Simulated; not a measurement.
# A two-dimensional sheet of VS₂ of the 1T type: a line through a two-coordinate scan

How does the energy of a two-dimensional sheet of VS₂ of the 1T type (3 atoms in the cell) vary with lattice constant a of the sheet (both vectors scaled alike), at thickness: height of S2 above S3, all heights scaled alike = 3.016 Å?

Program: an electronic-structure code. Level of theory: DFT PBE+D3(BJ), scalar-relativistic, plane waves, PAW. These are calculated values, not measurements.

## (1) Starting point

The structure is trigonal, space group P-3m1 (No. 164). Conventional cell: a = 2.988 Å, b = 2.988 Å, c = 32.000 Å, α = 90.00°, β = 90.00°, γ = 120.00°. V (site symmetry -3m) has 6 S at 2.29 Å as nearest neighbours. S (site symmetry 3m) has 3 V at 2.29 Å as nearest neighbours.

As a file:

```
CELL_PARAMETERS angstrom
2.98800 0.00000 0.00000
-1.49400 2.58768 0.00000
0.00000 0.00000 32.00000
ATOMIC_POSITIONS crystal
V 0.00000 0.00000 0.50000
S 0.33333 0.66667 0.54712
S 0.66667 0.33333 0.45288
```


## (2) Plan of the line

Atoms count from 1 in the order of the input.

The lattice constant and the thickness of a sheet are varied, nothing relaxed.

- lattice constant a of the sheet (both vectors scaled alike): 7 values from 2.988 to 3.303 Å
- thickness: height of S2 above S3, all heights scaled alike: 7 values from 2.760 to 3.144 Å

Nothing else is relaxed. Points are written as (first, second).

## (3) The run at (2.988 Å, 3.016 Å)

The sheet is isolated along c: the input cuts the Coulomb interaction between periodic copies.

Input file input.yaml:

```yaml
crystal:
  lattice:
    - [2.988, 0.0, 0.0]
    - [-1.494, 2.5876839065, 0.0]
    - [0.0, 0.0, 32.0]
  atoms:
    - { symbol: V, position: [0.0, 0.0, 0.5], spin: 0.43 }
    - { symbol: S, position: [0.3333333333, 0.6666666667, 0.547125] }
    - { symbol: S, position: [0.6666666667, 0.3333333333, 0.452875] }
  periodic: [true, true, false]
basis:
  ecutwfc: 420
kpoints:
  mp_grid: { grid: [15, 15, 1] }
hamiltonian:
  xc: pbe
  dispersion: d3bj
scf:
  occupations: { method: gaussian, width: 0.1 }
output:
  forces: true
  stress: true
  eigenvalues: true
  populations: true
magnetization:
  spin_polarized: true
```

Launch:

```console
dft run input.yaml --threads 1 --pin off --max-ram 3072MiB --backend cpu --events-out ev --progress --plain --runs-dir out
```

Standard output, shortened:

```text
Warning: RAYON_NUM_THREADS=1 ignored (pool sized by the plan → 1); use --threads N
[...]
Pseudopotentials: kind: paw
Pseudopotential: V, paw, valence charge 13, recommended cutoff 420 eV (normal), V.paw
Pseudopotential: S, paw, valence charge 6, recommended cutoff 420 eV (normal), S.paw
Functional definition: PBE
[...]
Crystal: 3 atoms, lattice volume = 247.424 Å³
Basis set: ecut = 420 eV, 4715 PW (Γ), exchange–correlation on 40×40×432 points (8 copies of the dense FFT grid, shifted against one another)
Bands: 17, of which v1, the nominal top of the filled ones, is band 13 counted from 1 (12 counted from 0)
Symmetry: 12 space group operations
Space group: P-3m1 (ITA 164), of the structure as read, at distance tolerance 6.3e-5 Å
Magnetic group: BNS 164.85 (UNI 1315), of the structure as read, at distance tolerance 6.3e-5 Å
k-points: 27 of 225
[...]
Starting moments: Σ|m| = 0.43 μB on 1 of 3 sites
[...]
SCF iter   1: F=—  HF=-4721.014237 eV  |F-HF|=—  |Δ(HF+E_count)|=         —  Δρ=2.02e-2 (↑2.02e-2 ↓1.29e-2)  dr2=2.99e0  dr2_m=6.52e-2  M=0.121 μB ∫|m|=0.142 μB  β_m=0.30  ethr=3.10e-3  ⟨swp⟩=15.5  Hψ=9487  notcnv=0
[...]
spin=Collinear: LDOS preconditioning applied to the charge; magnetization (m = ρ↑ − ρ↓) channel mixes plain (no charge-response kernel on spin).
[...]
SCF iter  12: F=-4719.862937 eV  HF=-4719.862937 eV  |F-HF|=3.17e-9  |Δ(HF+E_count)|=   7.26e-9  Δρ=1.36e-7 (↑1.36e-7 ↓7.65e-8)  dr2=1.36e-11  dr2_m=2.13e-11  M=0.000 μB ∫|m|=0.000 μB  ethr=2.20e-11  ⟨swp⟩=6.6  Hψ=4782  notcnv=0
[...]
WARN: the starting moments were not kept: the SCF closed with an absolute magnetisation of 2.9e-5 μB, where they sum to 0.43 μB in size (1 site). That is at most 0.1 of that sum. Measured as dr2_m measures the in/out step, that magnetisation stands 4.1e-10 eV from none, at or under the [...]
SCF converged after 12 iterations
Magnetization: 0.0000 μB (12.5000 up, 12.5000 down)
Absolute magnetization: 0.0000 μB (∫|ρ↑−ρ↓|, with the PAW one-centre terms)
Spin contamination: 0.0000 ħ² per cell (⟨S²⟩ above its minimum at these occupations)
Per-site moments (μB) at R_I (Å): [(1.884497316548248e-5, 0.9451663186965842), (-7.463178611828077e-7, 0.9451663186965842), (-7.463178611882219e-7, 0.9451663186965842)]
Free energy (F): -4719.862937 eV
[...]
E sigma→0 (E₀):  -4719.858019 eV
Entropy (-TS):   -0.009837 eV (-3.279 meV/atom)
Fermi energy:    -5.377607 eV
[...]
--- Forces (eV/Å), atoms counted from 1 ---
  atom   1  V      0.00000000     0.00000000     0.00000000
  atom   2  S      0.00000000     0.00000000     0.47467591
  atom   3  S     -0.00000000     0.00000000    -0.47467591
[...]
--- 2D stress c σ (N/m, compression-positive) ---
        7.546135      -0.000000       0.000000
        0.000000       7.546135       0.000000
        0.000000       0.000000       0.000000
  P = ½ c Tr σ = 7.5461 N/m
--- Band table (eV; the first three rows and the last of 54) ---
  k-point 0 ↑: bands = ["-69.8068", "-43.6222", "-43.6021", "-43.6021", "-20.5105", "-19.3207", "-11.4453", "-8.1017", "-7.7980", "-7.7980", "-5.5388", "-5.2488", "-5.2488", "-4.1911", "-4.1911", "-1.4197", "-1.4197"]
[...]
--- Löwdin populations: 3 sites ---
  site symbol       q [e]    m [muB]
     0      V     12.4695     0.0000
     1      S      6.1449    -0.0000
     2      S      6.1449    -0.0000
  spilling = 0.009626 (of n_electrons = 25.000000)
```

Wall time 27 s (1 thread of Arm Neoverse V1, shared host); peak memory 0.56 GiB.

This gives work function 5.38 eV.

## (4) Grid point (3.040 Å, 3.016 Å)

input.yaml, as its differences from that of step 3:

```diff
@@ -2,4 +2,4 @@
   lattice:
-    - [2.988, 0.0, 0.0]
-    - [-1.494, 2.5876839065, 0.0]
+    - [3.04, 0.0, 0.0]
+    - [-1.52, 2.6327172275, 0.0]
     - [0.0, 0.0, 32.0]
```

Launch:

```console
dft run input.yaml --threads 1 --pin off --max-ram 3072MiB --backend cpu --events-out ev --progress --plain --runs-dir out
```

Standard output, shortened:

```text
[...]
SCF converged after 12 iterations
Magnetization: 0.2397 μB (12.6199 up, 12.3801 down)
Absolute magnetization: 0.2948 μB (∫|ρ↑−ρ↓|, with the PAW one-centre terms)
Spin contamination: 0.0026 ħ² per cell (⟨S²⟩ above its minimum at these occupations)
Per-site moments (μB) at R_I (Å): [(0.2019056251832951, 0.9545251188413351), (-0.0067085141205436285, 0.9545251188413351), (-0.0067085141205435765, 0.9545251188413351)]
Free energy (F): -4719.962132 eV
[...]
E sigma→0 (E₀):  -4719.956512 eV
Entropy (-TS):   -0.011240 eV (-3.747 meV/atom)
Fermi energy:    -5.390015 eV
[...]
--- Forces (eV/Å), atoms counted from 1 ---
  atom   1  V      0.00000000     0.00000000     0.00000000
  atom   2  S     -0.00000000    -0.00000000     0.11038346
  atom   3  S     -0.00000000     0.00000000    -0.11038346
[...]
--- 2D stress c σ (N/m, compression-positive) ---
        4.387055       0.000000       0.000000
       -0.000000       4.387055       0.000000
        0.000000       0.000000       0.000000
  P = ½ c Tr σ = 4.3871 N/m
--- Band table (eV; the first three rows and the last of 54) ---
  k-point 0 ↑: bands = ["-70.0397", "-43.8560", "-43.8307", "-43.8307", "-20.2860", "-19.1177", "-11.2950", "-7.9724", "-7.8994", "-7.8994", "-5.5906", "-5.4341", "-5.4341", "-4.4076", "-4.4076", "-1.6682", "-1.6682"]
[...]
--- Löwdin populations: 3 sites ---
  site symbol       q [e]    m [muB]
     0      V     12.4286     0.2544
     1      S      6.1707    -0.0093
     2      S      6.1707    -0.0093
  spilling = 0.009202 (of n_electrons = 25.000000)
```

It took 28 s on 1 thread of Arm Neoverse V1, shared host; peak memory 0.6 GiB.

From the log: work function 5.39 eV.

## (5) Point (3.093 Å, 3.016 Å)

input.yaml, as its differences from that of step 4:

```diff
@@ -2,4 +2,4 @@
   lattice:
-    - [3.04, 0.0, 0.0]
-    - [-1.52, 2.6327172275, 0.0]
+    - [3.093, 0.0, 0.0]
+    - [-1.5465, 2.6786165739, 0.0]
     - [0.0, 0.0, 32.0]
```

Launch:

```console
dft run input.yaml --threads 1 --pin off --max-ram 3072MiB --backend cpu --events-out ev --progress --plain --runs-dir out
```

Standard output, shortened:

```text
[...]
SCF converged after 11 iterations
Magnetization: 0.3784 μB (12.6892 up, 12.3108 down)
Absolute magnetization: 0.4766 μB (∫|ρ↑−ρ↓|, with the PAW one-centre terms)
Spin contamination: 0.0068 ħ² per cell (⟨S²⟩ above its minimum at these occupations)
Per-site moments (μB) at R_I (Å): [(0.32913351568314986, 0.9641341065783754), (-0.013326669259324422, 0.9641341065783754), (-0.013326669259324403, 0.9641341065783754)]
Free energy (F): -4720.013818 eV
[...]
E sigma→0 (E₀):  -4720.009561 eV
Entropy (-TS):   -0.008514 eV (-2.838 meV/atom)
Fermi energy:    -5.443463 eV
[...]
--- Forces (eV/Å), atoms counted from 1 ---
  atom   1  V     -0.00000000     0.00000000     0.00000000
  atom   2  S      0.00000000     0.00000000    -0.20536928
  atom   3  S     -0.00000000     0.00000000     0.20536928
[...]
--- 2D stress c σ (N/m, compression-positive) ---
        1.526761      -0.000000       0.000000
       -0.000000       1.526761       0.000000
        0.000000       0.000000       0.000000
  P = ½ c Tr σ = 1.5268 N/m
--- Band table (eV; the first three rows and the last of 54) ---
  k-point 0 ↑: bands = ["-70.2425", "-44.0452", "-44.0357", "-44.0357", "-20.0863", "-18.9418", "-11.1504", "-7.9962", "-7.9962", "-7.8590", "-5.6219", "-5.5929", "-5.5929", "-4.6281", "-4.6281", "-1.9167", "-1.9167"]
[...]
--- Löwdin populations: 3 sites ---
  site symbol       q [e]    m [muB]
     0      V     12.3890     0.4115
     1      S      6.1953    -0.0195
     2      S      6.1953    -0.0195
  spilling = 0.008815 (of n_electrons = 25.000000)
```

It took 29 s on 1 thread of Arm Neoverse V1, shared host; peak memory 0.61 GiB.

From the log: work function 5.44 eV.

## (6) Grid point (3.145 Å, 3.016 Å)

input.yaml, as its differences from that of step 5:

```diff
@@ -2,4 +2,4 @@
   lattice:
-    - [3.093, 0.0, 0.0]
-    - [-1.5465, 2.6786165739, 0.0]
+    - [3.145, 0.0, 0.0]
+    - [-1.5725, 2.7236498949, 0.0]
     - [0.0, 0.0, 32.0]
```

Launch:

```console
dft run input.yaml --threads 1 --pin off --max-ram 3072MiB --backend cpu --events-out ev --progress --plain --runs-dir out
```

Standard output, shortened:

```text
Warning: RAYON_NUM_THREADS=1 ignored (pool sized by the plan → 1); use --threads N
[...]
[... 4 set-up lines as earlier in the session ...]
[...]
Crystal: 3 atoms, lattice volume = 274.108 Å³
Basis set: ecut = 420 eV, 5315 PW (Γ), exchange–correlation on 48×48×432 points (8 copies of the dense FFT grid, shifted against one another)
Bands: 17, of which v1, the nominal top of the filled ones, is band 13 counted from 1 (12 counted from 0)
[... 1 set-up line as earlier in the session ...]
Space group: P-3m1 (ITA 164), of the structure as read, at distance tolerance 6.5e-5 Å
Magnetic group: BNS 164.85 (UNI 1315), of the structure as read, at distance tolerance 6.5e-5 Å
k-points: 27 of 225
[...]
Starting moments: Σ|m| = 0.43 μB on 1 of 3 sites
[...]
Free energy (F): -4720.018066 eV
[...]
E sigma→0 (E₀):  -4720.014697 eV
Entropy (-TS):   -0.006738 eV (-2.246 meV/atom)
Fermi energy:    -5.502528 eV
[...]
--- Forces (eV/Å), atoms counted from 1 ---
  atom   1  V      0.00000000    -0.00000000     0.00000000
  atom   2  S     -0.00000000     0.00000000    -0.47316854
  atom   3  S      0.00000000     0.00000000     0.47316854
[...]
--- 2D stress c σ (N/m, compression-positive) ---
       -0.973633       0.000000       0.000000
        0.000000      -0.973633       0.000000
        0.000000       0.000000       0.000000
  P = ½ c Tr σ = -0.9736 N/m
--- Band table (eV; the first three rows and the last of 54) ---
  k-point 0 ↑: bands = ["-70.4153", "-44.2139", "-44.2139", "-44.1970", "-19.9109", "-18.7910", "-11.0148", "-8.0824", "-8.0824", "-7.7614", "-5.7268", "-5.7268", "-5.6384", "-4.8367", "-4.8367", "-2.1512", "-2.1512"]
[...]
--- Löwdin populations: 3 sites ---
  site symbol       q [e]    m [muB]
     0      V     12.3532     0.5008
     1      S      6.2173    -0.0310
     2      S      6.2173    -0.0310
  spilling = 0.008486 (of n_electrons = 25.000000)
```

Wall time 27 s (1 thread of Arm Neoverse V1, shared host); peak memory 0.62 GiB.

This gives work function 5.50 eV.

## (7) Point (3.250 Å, 3.016 Å)

input.yaml, as its differences from that of step 6:

```diff
@@ -2,4 +2,4 @@
   lattice:
-    - [3.145, 0.0, 0.0]
-    - [-1.5725, 2.7236498949, 0.0]
+    - [3.25, 0.0, 0.0]
+    - [-1.625, 2.8145825623, 0.0]
     - [0.0, 0.0, 32.0]
```

Launch:

```console
dft run input.yaml --threads 1 --pin off --max-ram 3072MiB --backend cpu --events-out ev --progress --plain --runs-dir out
```

Standard output, shortened:

```text
[...]
SCF converged after 10 iterations
Magnetization: 0.5554 μB (12.7777 up, 12.2223 down)
Absolute magnetization: 0.7932 μB (∫|ρ↑−ρ↓|, with the PAW one-centre terms)
Spin contamination: 0.0246 ħ² per cell (⟨S²⟩ above its minimum at these occupations)
Per-site moments (μB) at R_I (Å): [(0.5492788516244206, 0.9929944608985097), (-0.041997713754906914, 0.9929944608985097), (-0.04199771375490684, 0.9929944608985097)]
Free energy (F): -4719.906023 eV
[...]
E sigma→0 (E₀):  -4719.903112 eV
Entropy (-TS):   -0.005823 eV (-1.941 meV/atom)
Fermi energy:    -5.593001 eV
[...]
--- Forces (eV/Å), atoms counted from 1 ---
  atom   1  V     -0.00000000     0.00000000     0.00000000
  atom   2  S      0.00000000     0.00000000    -0.93248641
  atom   3  S     -0.00000000    -0.00000000     0.93248641
[...]
--- 2D stress c σ (N/m, compression-positive) ---
       -4.937929       0.000000       0.000000
       -0.000000      -4.937929       0.000000
        0.000000       0.000000       0.000000
  P = ½ c Tr σ = -4.9379 N/m
--- Band table (eV; the first three rows and the last of 54) ---
  k-point 0 ↑: bands = ["-70.7434", "-44.5485", "-44.5485", "-44.4887", "-19.5886", "-18.5214", "-10.7560", "-8.2297", "-8.2297", "-7.5857", "-5.9840", "-5.9840", "-5.6968", "-5.2076", "-5.2076", "-2.5896", "-2.5896"]
[...]
--- Löwdin populations: 3 sites ---
  site symbol       q [e]    m [muB]
     0      V     12.2858     0.6752
     1      S      6.2583    -0.0635
     2      S      6.2583    -0.0635
  spilling = 0.007906 (of n_electrons = 25.000000)
```

Run time: 27 s. Hardware: 1 thread of Arm Neoverse V1, shared host; peak memory 0.64 GiB.

Read from this run: work function 5.59 eV.

## (8) The run at (3.303 Å, 3.016 Å)

input.yaml, as its differences from that of step 7:

```diff
@@ -2,4 +2,4 @@
   lattice:
-    - [3.25, 0.0, 0.0]
-    - [-1.625, 2.8145825623, 0.0]
+    - [3.303, 0.0, 0.0]
+    - [-1.6515, 2.8604819087, 0.0]
     - [0.0, 0.0, 32.0]
```

Launch:

```console
dft run input.yaml --threads 1 --pin off --max-ram 3072MiB --backend cpu --events-out ev --progress --plain --runs-dir out
```

Standard output, shortened:

```text
Warning: RAYON_NUM_THREADS=1 ignored (pool sized by the plan → 1); use --threads N
[...]
[... 4 set-up lines as earlier in the session ...]
[...]
Crystal: 3 atoms, lattice volume = 302.341 Å³
Basis set: ecut = 420 eV, 6011 PW (Γ), exchange–correlation on 48×48×432 points (8 copies of the dense FFT grid, shifted against one another)
Bands: 17, of which v1, the nominal top of the filled ones, is band 13 counted from 1 (12 counted from 0)
[... 1 set-up line as earlier in the session ...]
Space group: P-3m1 (ITA 164), of the structure as read, at distance tolerance 6.7e-5 Å
Magnetic group: BNS 164.85 (UNI 1315), of the structure as read, at distance tolerance 6.7e-5 Å
k-points: 27 of 225
[...]
Starting moments: Σ|m| = 0.43 μB on 1 of 3 sites
[...]
Free energy (F): -4719.800291 eV
[...]
E sigma→0 (E₀):  -4719.796314 eV
Entropy (-TS):   -0.007954 eV (-2.651 meV/atom)
Fermi energy:    -5.625690 eV
[...]
--- Forces (eV/Å), atoms counted from 1 ---
  atom   1  V     -0.00000000    -0.00000000     0.00000000
  atom   2  S     -0.00000000    -0.00000000    -1.12830715
  atom   3  S      0.00000000     0.00000000     1.12830715
[...]
--- 2D stress c σ (N/m, compression-positive) ---
       -6.188447       0.000000       0.000000
        0.000000      -6.188447       0.000000
        0.000000       0.000000       0.000000
  P = ½ c Tr σ = -6.1884 N/m
--- Band table (eV; the first three rows and the last of 54) ---
  k-point 0 ↑: bands = ["-70.9454", "-44.7491", "-44.7491", "-44.6829", "-19.4373", "-18.3955", "-10.6435", "-8.3043", "-8.3043", "-7.5048", "-6.1589", "-6.1589", "-5.7908", "-5.3643", "-5.3643", "-2.8013", "-2.8013"]
[...]
--- Löwdin populations: 3 sites ---
  site symbol       q [e]    m [muB]
     0      V     12.2480     0.9027
     1      S      6.2808    -0.0935
     2      S      6.2808    -0.0935
  spilling = 0.007613 (of n_electrons = 25.000000)
```

It took 29 s on 1 thread of Arm Neoverse V1, shared host; peak memory 0.64 GiB.

Read from this run: work function 5.63 eV.

## (9) The line in numbers

| lattice constant a of the sheet (both vectors scaled alike) (Å) | step | energy (meV/atom) | slope (meV/atom per Å) | magnetic moment (μB per cell) | work function of the top face (eV) |
| --- | --- | --- | --- | --- | --- |
| 2.988 | 3 | 52 | −813 | 0.00 | 5.38 |
| 3.040 | 4 | 19 | −481 | 0.24 | 5.39 |
| 3.093 | 5 | 1.4 | −170 | 0.38 | 5.44 |
| 3.145 | 6 | 0 | 110 | 0.45 | 5.50 |
| 3.198 | – | 13 | 363 | 0.50 | 5.55 |
| 3.250 | 7 | 37 | 578 | 0.56 | 5.59 |
| 3.303 | 8 | 73 | 737 | 0.73 | 5.63 |

Energies count from the lowest point of the line. Rows without a step come from runs not printed here or follow by symmetry. Slopes come from the forces and the stress, not from differences of energies.

In words: The lowest point of the line is at 3.145 Å. Energies and slopes round the minimum, fitted together, put the minimum at 3.1237 Å, with a curvature of about 5300 meV/atom per Å². The highest point, at 3.303 Å, lies 73 meV/atom above the lowest. This is one cut through a surface in two coordinates; the map's lowest point lies off it.
